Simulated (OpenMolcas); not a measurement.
**A workflow on C2HBF2 (SMILES C#CB(F)F)**

We compute a single-point energy (HF/ANO-R0), then the energy (CASSCF(2,2)/ANO-R1), then an energy scan (CASPT2(2,2)/ANO-R1), then an energy scan (SC-NEVPT2(2,2)/ANO-R1), then the energy along one coordinate (MC-PDFT[tPBE](2,2)/ANO-R1) of C2HBF2. 

The calculation is run with OpenMolcas 26.06.

**1. Starting point**

C2HBF2 has 6 atoms, charge 0, and is taken as a singlet. As SMILES, `C#CB(F)F`. The coordinates come from a PBE0-D4/def2-TZVP relaxation.

Bond lengths: C1–C2 1.203 Å, C2–B3 1.521 Å, B3–F4 1.316 Å, B3–F5 1.316 Å, C1–H6 1.066 Å. Angles: C1–C2–B3 180.0°, C2–B3–F4 121.1°, C2–B3–F5 121.1°, F4–B3–F5 117.8°, C2–C1–H6 180.0°.

**2. The energy at HF/ANO-R0 (sfX2C) (run 1)**

File input.xyz:

```xyz
6

C     -0.883700     0.450800     1.253400
C     -0.218600     0.106200     0.311700
B      0.622000    -0.329200    -0.878400
F      0.153600    -1.179500    -1.766600
F      1.841700     0.131700    -1.054100
H     -1.473000     0.756000     2.087900
```

File step1.inp:

```
&GATEWAY
 Coord
 input.xyz
 Basis
 ANO-R0
 Group
 NoSym

&SEWARD

&SCF
 PrOrbitals
 0

&LOCALISATION
 Occupied
 Freeze
 Pipek-Mezey

&LOCALISATION
 FileOrb
 $Project.LocOrb
 Virtual
 Pipek-Mezey
```

The run is started by

```sh
$ export MOLCAS_MEM=1860
$ pymolcas step1.inp > step1.log
```

What it wrote (excerpt; [...] marks lines left out):

```text
--- Start Module: gateway ---
[...]
--- Stop Module: gateway /rc=_RC_ALL_IS_WELL_ ---
[...]
      Basis functions           26
[...]
       Convergence after  12 Iterations
[...]
::    Total SCF energy                               -299.7521329236
[...]
      Total spin, S                                     0.0000000000
[...]
      Total electronic charge=   36.000000
      Total            charge=   -0.000000
[...]
      Dipole Moment (debye):
      Origin of the operator (angstrom)=    0.4059   -0.2173   -0.5725
                   X= -6.5788E-01               Y=  3.4117E-01               Z=  9.3219E-01           Total=  1.1909E+00
      Quadrupole Moment (debye*angstrom):
[...]
--- Start Module: localisation ---
[...]
--- Stop Module: localisation /rc=_RC_ALL_IS_WELL_ ---
--- Start Module: localisation ---
[...]
--- Stop Module: localisation /rc=_RC_ALL_IS_WELL_ ---
[...]
```

It took 3.9 s on 1 thread of Intel Xeon Platinum 8259CL at 2.50GHz (Skylake/Cascade Lake), shared host; peak memory 0.38 GiB.

**3. A single-point energy at CASSCF(2,2)/ANO-R1 (sfX2C, RICD fitting) (run 2)**

input.xyz is that of step 2.

File step2.input:

```
* C2HBF2 CASSCF
&gateway
coord = input.xyz
basis = ANO-R0
group = NoSym
&seward
&rasscf
fileorb = $CurrDir/step1.LocOrb
alter = 2
1 11 18
1 19 21
spin = 1
nactel = 2 0 0
inactive = 17
ras2 = 2
orblisting = Nothing
>>> COPY $Project.RunFile RUNFIL1
>>> COPY $Project.RasOrb INPORB
&gateway
coord = input.xyz
basis = ANO-R1
group = NoSym
ricd
&seward
>>> COPY $Project.RunFile RUNFIL2
&expbas
&rasscf
fileorb = $Project.ExpOrb
spin = 1
nactel = 2 0 0
inactive = 17
ras2 = 2
orblisting = Nothing
orbappear = Compact
```

The run is started by

```sh
$ export MOLCAS_MEM=1860
$ pymolcas step2.input > step2.log
```

What it wrote (excerpt; [...] marks lines left out):

```text
--- Start Module: gateway ---
[...]
      Basis functions           26
[...]
      Number of active orbitals                  2
[...]
      Spin quantum number                      0.0
[...]
      Active orbitals                            2
[...]
      Number of CSFs                             3
[...]
      Number of root(s) required                 1
[...]
      Convergence after 12 iterations
[...]
      printout of CI-coefficients larger than  0.05 for root  1
      energy=    -299.761235
      conf/sym  11     Coeff  Weight
             1  20   0.99675 0.99352
             3  02  -0.08052 0.00648
      Natural orbitals and occupation numbers for root  1
      sym 1:   1.987033   0.012967
      ************************************************************************************************************************
      *                                                    Final results                                                     *
[...]
::    RASSCF root number  1 Total energy:   -299.76123501
[...]
      Basis functions           75
[...]
      Convergence after 13 iterations
[...]
::    RASSCF root number  1 Total energy:   -300.27685323
[...]
      Total electronic charge=   36.000000
      Total            charge=   -0.000000
[...]
```

Run time: 11 s. Hardware: 1 thread of Intel Xeon Platinum 8259CL at 2.50GHz (Skylake/Cascade Lake), shared host; peak memory 0.38 GiB.

**4. The energy along one coordinate at CASPT2(2,2)/ANO-R1 (sfX2C, RICD fitting, ipea shift 0.25 Eh, pt2 variant SS) (run 3)**

File step3.input:

```
>>> COPY $CurrDir/step2.RasOrb $Project.RasOrb
>>> ForEach K in (1, 2, 3, 4, 5, 6, 7, 8, 9)

&GATEWAY
  Coord
  $CurrDir/point$K.xyz
  Basis
  ANO-R1
  Group
  NoSym
  RICD

&SEWARD

&RASSCF
  FileOrb
  $Project.RasOrb
  Spin
  1
  Nactel
  2 0 0
  Inactive
  17
  Ras2
  2
  OrbListing
  Nothing
  OrbAppear
  Compact

&CASPT2
  Imaginary
  0.2
  Frozen
  5
>>> EndDo
```

The run is started by

```sh
$ export MOLCAS_MEM=1860
$ pymolcas step3.input > step3.log
```

What it wrote:

```text
--- Start Module: gateway ---

                                              &GATEWAY

                       available to each process: 1.9 GB of memory, 1 thread

++    Symmetry information:
      ---------------------

                    Character Table for C1

                             E
                    a        1  x, y, xy, Rz, z, xz, Ry, yz, Rx, I
--

++    Basis set information:
      ----------------------

      Basis set label: C.ANO-R...3S2P1D.

      Electronic valence basis set:
      ------------------
      Associated Effective Charge   6.000000 au
      Associated Actual Charge      6.000000 au
      Nuclear Model: Finite nucleus - Gaussian distribution
        Gaussian exponent, Xi/bohr**(-2):  6.80775E+08

      Shell  nPrim  nBasis  Cartesian Spherical Contaminant
         s      12       3        X
         p       7       2        X
         d       3       1                 X

      Basis set label: B.ANO-R...3S2P1D.

      Electronic valence basis set:
      ------------------
      Associated Effective Charge   5.000000 au
      Associated Actual Charge      5.000000 au
      Nuclear Model: Finite nucleus - Gaussian distribution
        Gaussian exponent, Xi/bohr**(-2):  7.11787E+08

      Shell  nPrim  nBasis  Cartesian Spherical Contaminant
         s      12       3        X
         p       7       2        X
         d       3       1                 X

      Basis set label: F.ANO-R...3S2P1D.

      Electronic valence basis set:
      ------------------
      Associated Effective Charge   9.000000 au
      Associated Actual Charge      9.000000 au
      Nuclear Model: Finite nucleus - Gaussian distribution
        Gaussian exponent, Xi/bohr**(-2):  5.35469E+08

      Shell  nPrim  nBasis  Cartesian Spherical Contaminant
         s      13       3        X
         p       8       2        X
         d       4       1                 X

      Basis set label: H.ANO-R...2S1P.

      Electronic valence basis set:
      ------------------
      Associated Effective Charge   1.000000 au
      Associated Actual Charge      1.000000 au
      Nuclear Model: Finite nucleus - Gaussian distribution
        Gaussian exponent, Xi/bohr**(-2):  2.12482E+09

      Shell  nPrim  nBasis  Cartesian Spherical Contaminant
         s       7       2        X
         p       4       1        X
--

++    Molecular structure info:
      -------------------------

                    ************************************************
                    **** Cartesian Coordinates / bohr, angstrom ****
                    ************************************************

     Center  Label                x              y              z                     x              y              z
        1      C1              -1.780887       0.909342       2.525678             -0.942405       0.481203       1.336531
        2      C2              -0.524031       0.258142       0.746122             -0.277305       0.136603       0.394831
        3      B3               1.064473      -0.564644      -1.502841              0.563295      -0.298797      -0.795269
        4      F4               0.179326      -2.171479      -3.181295              0.094895      -1.149097      -1.683469
        5      F5               3.369372       0.306330      -1.834865              1.782995       0.162103      -0.970969
        6      H6              -2.783567       1.428633       3.945559             -1.473000       0.756000       2.087900

                    ***************************************
                    *    InterNuclear Distances / bohr    *
                    ***************************************

               1 C1            2 C2            3 B3            4 F4            5 F5            6 H6
    1 C1       0.000000
    2 C2       2.273888        0.000000
    3 B3       5.147589        2.873701        0.000000
    4 F4       6.775207        4.671443        2.486486        0.000000
    5 F5       6.775185        4.671446        2.486241        4.257794        0.000000
    6 H6       1.814137        4.088025        6.961726        8.516548        8.516544        0.000000

                    *******************************************
                    *    InterNuclear Distances / angstrom    *
                    *******************************************

               1 C1            2 C2            3 B3            4 F4            5 F5            6 H6
    1 C1       0.000000
    2 C2       1.203290        0.000000
    3 B3       2.723987        1.520697        0.000000
    4 F4       3.585285        2.472021        1.315792        0.000000
    5 F5       3.585274        2.472023        1.315662        2.253127        0.000000
    6 H6       0.960000        2.163290        3.683987        4.506763        4.506761        0.000000

                    **************************************
                    *    Valence Bond Angles / degree    *
                    **************************************
                          Atom centers                 Phi
                      2 C2       1 C1       6 H6       179.99
                      1 C1       2 C2       3 B3       180.00
                      2 C2       3 B3       4 F4       121.10
                      2 C2       3 B3       5 F5       121.11
                      4 F4       3 B3       5 F5       117.79

[... 146 lines left out ...]
      Convergence after 12 iterations
[... 12 lines left out ...]
      conf/sym  11     Coeff  Weight
[... 14 lines left out ...]
      RASSCF energy for state  1                   -300.26493023
[... 42 lines left out ...]
      Dipole Moment (debye):
[... 107 lines left out ...]
      Imaginary shift                            0.20
[... 51 lines left out ...]
      Total energy:            -300.9665956606
[... 294 lines left out ...]
                                         RASSCF iterations: Energy and convergence statistics
[... 21 lines left out ...]
      energy=    -300.276850
[... 11 lines left out ...]
++    Final optimization conditions:
[... 17 lines left out ...]
      Von Neumann Entropy (Root   1) =  0.06272
[... 94 lines left out ...]
 ###    WARNING: User changed nr of frozen orbitals.                         ###
[... 88 lines left out ...]
      Reference energy:        -300.2768503978
[... 229 lines left out ...]
      Nuclear repulsion energy =  133.12325404
[... 89 lines left out ...]
      printout of CI-coefficients larger than  0.05 for root  1
[... 9 lines left out ...]
      *                                                    Final results                                                     *
[... 19 lines left out ...]
::    RASSCF root number  1 Total energy:   -300.27113030
[... 83 lines left out ...]
      Spin density orbitals for root   1 are written to the SPDORB.1 file
[... 98 lines left out ...]
  FINAL CASPT2 RESULT:
[... 30 lines left out ...]
::    CASPT2 Root  1     Total energy:   -300.97179276
[... 287 lines left out ...]
      Note: transformation to natural orbitals
[... 8 lines left out ...]
      Natural orbitals and occupation numbers for root  1
[... 20 lines left out ...]
      Final state energy(ies):
[... 85 lines left out ...]
      Natural orbitals for root   1 are written to the RASORB.1 file
[... 72 lines left out ...]
 Compute H0 matrices for state    1
[... 34 lines left out ...]
      Reference weight:           0.83038
[... 302 lines left out ...]
      Convergence after 11 iterations
[... 12 lines left out ...]
      conf/sym  11     Coeff  Weight
[... 14 lines left out ...]
      RASSCF energy for state  1                   -300.20371220
[... 42 lines left out ...]
      Dipole Moment (debye):
[... 107 lines left out ...]
      Imaginary shift                            0.20
[... 49 lines left out ...]
      Total energy:            -300.9030161607
[... 292 lines left out ...]
                                         RASSCF iterations: Energy and convergence statistics
[... 21 lines left out ...]
      energy=    -300.154100
[... 11 lines left out ...]
++    Final optimization conditions:
[... 17 lines left out ...]
      Von Neumann Entropy (Root   1) =  0.35365
[... 94 lines left out ...]
 ###    WARNING: User changed nr of frozen orbitals.                         ###
[... 87 lines left out ...]
      Reference energy:        -300.1541000963
[... 226 lines left out ...]
      Nuclear repulsion energy =  131.05264657
[... 89 lines left out ...]
      printout of CI-coefficients larger than  0.05 for root  1
[... 9 lines left out ...]
      *                                                    Final results                                                     *
[... 19 lines left out ...]
::    RASSCF root number  1 Total energy:   -300.11184417
[... 83 lines left out ...]
      Spin density orbitals for root   1 are written to the SPDORB.1 file
[... 96 lines left out ...]
  FINAL CASPT2 RESULT:
[... 30 lines left out ...]
::    CASPT2 Root  1     Total energy:   -300.80774256
[... 284 lines left out ...]
      Note: transformation to natural orbitals
[... 8 lines left out ...]
      Natural orbitals and occupation numbers for root  1
[... 20 lines left out ...]
      Final state energy(ies):
[... 85 lines left out ...]
      Natural orbitals for root   1 are written to the RASORB.1 file
[... 72 lines left out ...]
 Compute H0 matrices for state    1
[... 32 lines left out ...]
      Reference weight:           0.82892
[... 299 lines left out ...]
      Convergence after  8 iterations
[... 12 lines left out ...]
      conf/sym  11     Coeff  Weight
[... 14 lines left out ...]
      RASSCF energy for state  1                   -300.07282950
[... 42 lines left out ...]
      Dipole Moment (debye):
[... 26 lines left out ...]
      Total        0.1021  -0.2139   0.6275  -0.2553  -0.2552  -0.0052
--

      Natural Bond Order analysis for root number:  1

++    Natural Bond Order analysis
      ---------------------------
      Based on LoProp computed density
      -------------------------------------------------------------------------------------
      Atom A       Atom B       Bond Order
        C2           B3             0.804
      -------------------------------------------------------------------------------------
      NBO located      1.608 electrons involved in    1 bonds.
      NBO located      1.001 non-bonded electrons on atom C1
      NBO located      0.986 non-bonded electrons on atom C2
      NBO located      0.981 non-bonded electrons on atom B3
      NBO located      1.000 non-bonded electrons on atom F4
      NBO located      1.014 non-bonded electrons on atom F4
      NBO located      1.000 non-bonded electrons on atom F5
      NBO located      0.987 non-bonded electrons on atom F5
      The remaining   11.721 electrons are to be considered as diffuse
--

--

      Average orbitals are written to the RASORB file
      Natural orbitals for root   1 are written to the RASORB.1 file
      Spin density orbitals for root   1 are written to the SPDORB.1 file

--- Stop Module: rasscf /rc=_RC_ALL_IS_WELL_ ---
--- Module rasscf spent 2 seconds ---

--- Start Module: caspt2 ---

                                              &CASPT2

                       available to each process: 1.9 GB of memory, 1 thread

 ###############################################################################
 ###    WARNING: User changed nr of frozen orbitals.                         ###
 ###############################################################################

++    Wave function specifications:
      -----------------------------

      Number of closed shell electrons          24
      Number of electrons in active shells       2
      Max number of holes in RAS1 space          0
      Max number of electrons in RAS3 space      0
      Number of inactive orbitals               12
      Number of active orbitals                  2
      Number of secondary orbitals              56
      Spin quantum number                      0.0
      State symmetry                             1
      Number of CSFs                             3
      Number of CASSCF root(s) available         1
      CASPT2 state passed to geometry opt.       1
      A file JOBMIX will be created
      This is a CASSCF or RASSCF reference function
--

++    Orbital specifications:
      -----------------------

      Symmetry species                           1
                                                 a
      Frozen orbitals                            5
      Inactive orbitals                         12
      Active orbitals                            2
      Secondary orbitals                        56
      Deleted orbitals                           0
      Number of basis functions                 75
--

++    CASPT2 specifications:
      ----------------------

      Type of calculation                        SS-CASPT2
      Fock operator                              state-specific
      IPEA shift                                 0.25
      Real shift                                 0.00
      Imaginary shift                            0.20
      The input orbitals will be transformed to quasi-canonical
--

--------------------------------------------------------------------------------
 Estimated memory requirements:
  POLY3 :                   250070
  RHS:                      518576
  SIGMA :                   498976
  PRPCTL:                        0
 Available workspace:    232486648

++ CASPT2 computation for group   1

********************************************************************************
 Multi-State initialization phase begins for group   1
--------------------------------------------------------------------------------
********************************************************************************
 Compute H0 matrices for state    1
--------------------------------------------------------------------------------
--------------------------------------------------------------------------------
 H0 matrices have been computed.

********************************************************************************
  CASPT2 EQUATION SOLUTION
--------------------------------------------------------------------------------

  Total nr of CASPT2 parameters:
   Before reduction:      330068
   After  reduction:      322018

 Variance of |WF0>:       3.0847548832

 The contributions to the second order correlation energy in atomic units.
-----------------------------------------------------------------------------------------------------------------------------
  IT.      VJTU        VJTI        ATVX        AIVX        VJAI        BVAT        BJAT        BJAI        TOTAL       RNORM
-----------------------------------------------------------------------------------------------------------------------------
   1     0.000000   -0.000023    0.000000   -0.006335   -0.010194   -0.000199   -0.027448   -0.642216   -0.686414    0.001322
   2     0.000000   -0.000024    0.000000   -0.006394   -0.010204   -0.000199   -0.027486   -0.642228   -0.686535    0.000134
   3     0.000000   -0.000024    0.000000   -0.006394   -0.010202   -0.000199   -0.027486   -0.642225   -0.686530    0.000018
   4     0.000000   -0.000024    0.000000   -0.006394   -0.010202   -0.000199   -0.027485   -0.642225   -0.686529    0.000002
-----------------------------------------------------------------------------------------------------------------------------

  FINAL CASPT2 RESULT:

      Reference energy:        -300.0728294954
      E2 (Non-variational):      -0.6865294172
      Shift correction:          -0.0034213372
      E2 (Variational):          -0.6899507543
      Total energy:            -300.7627802497
      Residual norm:              0.0000002268
      Reference weight:           0.82989

      Contributions to the CASPT2 correlation energy
      Active & Virtual Only:         -0.0001988300
      One Inactive Excited:          -0.0338792810
      Two Inactive Excited:          -0.6524513061

++ Denominators, etc.
--------------------------------------------------------------------------------------------------------------
 Report on small energy denominators, large coefficients, and large energy contributions.
CASE  SYMM ACTIVE-MIX  NON-ACTIVE INDICES          DENOMINATOR     RHS VALUE       COEFFICIENT     CONTRIBUTION
VJTU     1  Mu1.0001  In1.016                       0.24242267      0.00000021     -0.00000022     -0.00000000
VJTU     1  Mu1.0001  In1.017                       0.23878149      0.00000014     -0.00000094     -0.00000000
AIVX     1  Mu1.0003  In1.016 Se1.020               0.68715484      0.02154680     -0.03060839     -0.00065951
[... 17 lines of this table left out ...]
BJAIM    1  Se1.041 In1.016 Se1.043 In1.017         3.00502088      0.08673369     -0.02873567     -0.00249235
--

   (Skipping property calculation,
    use PROP keyword to activate)
--

  Total CASPT2 energies:
::    CASPT2 Root  1     Total energy:   -300.76278025

  A NEW JOBIPH FILE NAMED 'JOBMIX' IS PREPARED.
********************************************************************************
--- Stop Module: caspt2 /rc=_RC_ALL_IS_WELL_ ---

>>> END FOREACH

.##################.
.# Happy landing! #.
.##################.

    Timing: Wall=60.60 User=53.83 System=5.82
```

Wall time 61 s (1 thread of Intel Xeon Platinum 8259CL at 2.50GHz (Skylake/Cascade Lake), shared host).

The scan, from its lowest point:

| H6–C1 (Å) | energy (kJ/mol) |
| --- | --- |
| 0.960 | 29.9 |
| 1.066 | 0.0 |
| 1.173 | 16.2 |
| 1.333 | 82.9 |
| 1.546 | 196.8 |
| 1.813 | 330.3 |
| 2.132 | 446.9 |
| 2.559 | 529.6 |
| 3.199 | 565.0 |

(Part 1 of 3 ends here.)
